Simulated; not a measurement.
**BrH2In: harmonic frequencies at the relaxed geometry from a Python script**

At which frequencies does BrH2In vibrate? The task is harmonic frequencies at the relaxed geometry, for BrH2In. SMILES: [Br][InH2].

Program: the Python package of the program. Level of theory: PBE/def2-SVP. These are calculated values, not measurements.

### 1 The system

Bond lengths: Br1–In2 2.541 Å, In2–H3 1.777 Å, In2–H4 1.927 Å. Angles: Br1–In2–H3 131.2°, Br1–In2–H4 127.7°, H3–In2–H4 101.0°.

No structure file is read: the coordinates are typed or built in the script.

### 2 Script

freq_brh2in.py

```python
"""Harmonic frequencies of BrH2In at its relaxed geometry."""

import warnings

import dft as az
import numpy as np

warnings.simplefilter("ignore", az.DeckWarning)

geometry_ang = [
    ("Br", (-2.0209, 0.7372, -1.2352)),
    ("In", (0.0575, -0.0693, -0.016)),
    ("H", (0.7677, -1.6908, 0.1406)),
    ("H", (1.2513, 0.9626, 1.0903)),
]
system = az.Crystal.molecule()
for symbol, xyz in geometry_ang:
    system = system.atom(symbol, xyz)

base = (
    system.calculation()
    .basis(gaussian="def2-SVP")
    .functional("PBE")
)
symbols = [site.symbol for site in system.cartesian_sites]
start = np.array([site.position_ang for site in system.cartesian_sites], dtype=float)
report = base.relax(force_tolerance=0.003, max_steps=100).run(threads=1).report
end = np.array(report["positions_ang"])

print("final positions (A) and the move of each atom")
for symbol, xyz, old in zip(symbols, end, start):
    print(f"{symbol:2s} {xyz[0]:10.5f} {xyz[1]:10.5f} {xyz[2]:10.5f}   {np.linalg.norm(xyz - old):7.4f}")

# same settings at the minimum
minimum = az.Crystal.molecule()
for symbol, xyz in zip(symbols, end):
    minimum = minimum.atom(symbol, xyz.tolist())
vibrating = minimum.calculation()
vibrating = vibrating.basis(gaussian="def2-SVP")
vibrating = vibrating.functional("PBE").phonons(temperatures=(100, 500, 100))
vib = vibrating.run(threads=1).report["vibrations"]
sums = vib["harmonic_sums"]
modes = [m["omega_inv_cm"] for m in sums["modes_at_gamma"] if m["rigid_motion"] == "no"]
print("frequencies (1/cm):", " ".join(f"{w:.0f}" for w in modes))
print("imaginary modes:", sum(w < 0 for w in modes), " zero-point energy:", round(sums["zero_point_energy_ev"], 4), "eV")
print("T (K)   F_vib (eV)   S_vib (meV/K)   C_vib (meV/K)")
for row in zip(sums["temperatures_k"], sums["vibrational_free_energy_ev"], vib["entropy_ev_per_k"], vib["heat_capacity_ev_per_k"]):
    print(f"{row[0]:6.1f} {row[1]:11.4f} {1000 * row[2]:13.4f} {1000 * row[3]:15.4f}")
```

### 3 The input behind the calls

The package turns the script's settings into the engine's input (first run):

```yaml
crystal:
  periodic: [false, false, false]
  atoms:
    - { symbol: Br, position_ang: [-2.0209, 0.7372, -1.2352] }
    - { symbol: In, position_ang: [0.0575, -0.0693, -0.016] }
    - { symbol: H, position_ang: [0.7677, -1.6908, 0.1406] }
    - { symbol: H, position_ang: [1.2513, 0.9626, 1.0903] }
basis:
  gaussian:
    orbitals: def2-SVP
hamiltonian:
  xc: pbe
relax:
  f_tol: 0.003
  max_steps: 100
```

### 4 The run

Command:

```sh
$ python freq_brh2in.py
```

What it wrote:

```text
final positions (A) and the move of each atom
Br   -1.80023    0.66270   -1.10605    0.2663
In    0.25581   -0.10541    0.14178    0.2560
H     0.55515   -1.79811   -0.04180    0.2999
H     1.04488    1.18052    0.98577    0.3178
frequencies (1/cm): 239 385 512 556 1754 1779
imaginary modes: 0  zero-point energy: 0.324 eV
T (K)   F_vib (eV)   S_vib (meV/K)   C_vib (meV/K)
 100.0      0.3237        0.0155          0.0501
 200.0      0.3187        0.0892          0.1720
 300.0      0.3055        0.1747          0.2477
 400.0      0.2840        0.2528          0.2946
 500.0      0.2552        0.3225          0.3307
```

Wall time 18 s (1 thread of AMD EPYC 9R45 (Zen 5), shared host); peak memory 0.2 GiB.

### 5 Inputs of later runs

The engine's inputs for the other runs:

Run 2, against run 1:

```diff
@@ -4,4 +4,4 @@
-    - { symbol: Br, position_ang: [-2.0209, 0.7372, -1.2352] }
-    - { symbol: In, position_ang: [0.0575, -0.0693, -0.016] }
-    - { symbol: H, position_ang: [0.7677, -1.6908, 0.1406] }
-    - { symbol: H, position_ang: [1.2513, 0.9626, 1.0903] }
+    - { symbol: Br, position_ang: [-1.800231328880342, 0.6627011093169909, -1.1060462564281557] }
+    - { symbol: In, position_ang: [0.25580709018818654, -0.105408636431554, 0.1417842174350928] }
+    - { symbol: H, position_ang: [0.5551488279150183, -1.7981095360034873, -0.04180365223434167] }
+    - { symbol: H, position_ang: [1.044875410777137, 1.18051706311805, 0.9857656912274045] }
@@ -13,3 +13,5 @@
-relax:
-  f_tol: 0.003
-  max_steps: 100
+phonons:
+  temperatures:
+    t_min: 100.0
+    t_max: 500.0
+    t_step: 100.0
```

### 6 Run by run

One row for each of the 2 runs:

```
run  kind of run  energy from run 2 (eV)  SCF cycles in all  CPU time (s)
  1   relaxation                  0.0000                 67           5.3
  2      phonons                  0.0000                160            12
```

### 7 The relaxation of run 1, step by step

The steps of the relaxation:

| step | energy from step 1 (eV) | largest force component (eV/Å) |
| --- | --- | --- |
| 1 | 0.0000 | 1.1507 |
| 2 | -0.3090 | 1.1112 |
| 3 | -0.4294 | 0.3861 |
| 4 | -0.4422 | 0.0697 |
| 5 | -0.4425 | 0.0141 |
| 6 | -0.4426 | 0.0004 |

Step 1 is the start.

Before: Bond lengths: Br1–In2 2.541 Å, In2–H3 1.777 Å, In2–H4 1.927 Å. Angles: Br1–In2–H3 131.2°, Br1–In2–H4 127.7°, H3–In2–H4 101.0°.

After: Bond lengths: Br1–In2 2.525 Å, In2–H3 1.729 Å, In2–H4 1.729 Å. Angles: Br1–In2–H3 112.7°, Br1–In2–H4 112.7°, H3–In2–H4 134.5°.

### 8 Vibrations

Frequencies (cm⁻¹; negative: imaginary): 239, 385, 512, 556, 1754, 1779.

### 9 Outcome

```
                             quantity        value
                        runs compared            2
     moves of the relaxation of run 1            5
               energy gained in run 1     0.443 eV
last largest force component of run 1  0.0004 eV/Å
                    highest frequency    1779 cm⁻¹
                      imaginary modes            0
                    zero-point energy     0.324 eV
```

What this shows: Run 1: The relaxation took 5 moves; the largest shift is 0.318 Å, of atom 4 (H). All frequencies are real, so the geometry is a minimum. The frequencies are harmonic and unscaled, in a modest basis. The result belongs to the one conformer reached from this start, and soft torsions count as harmonic oscillators. def2 sets replace the cores of elements past krypton by effective core potentials.
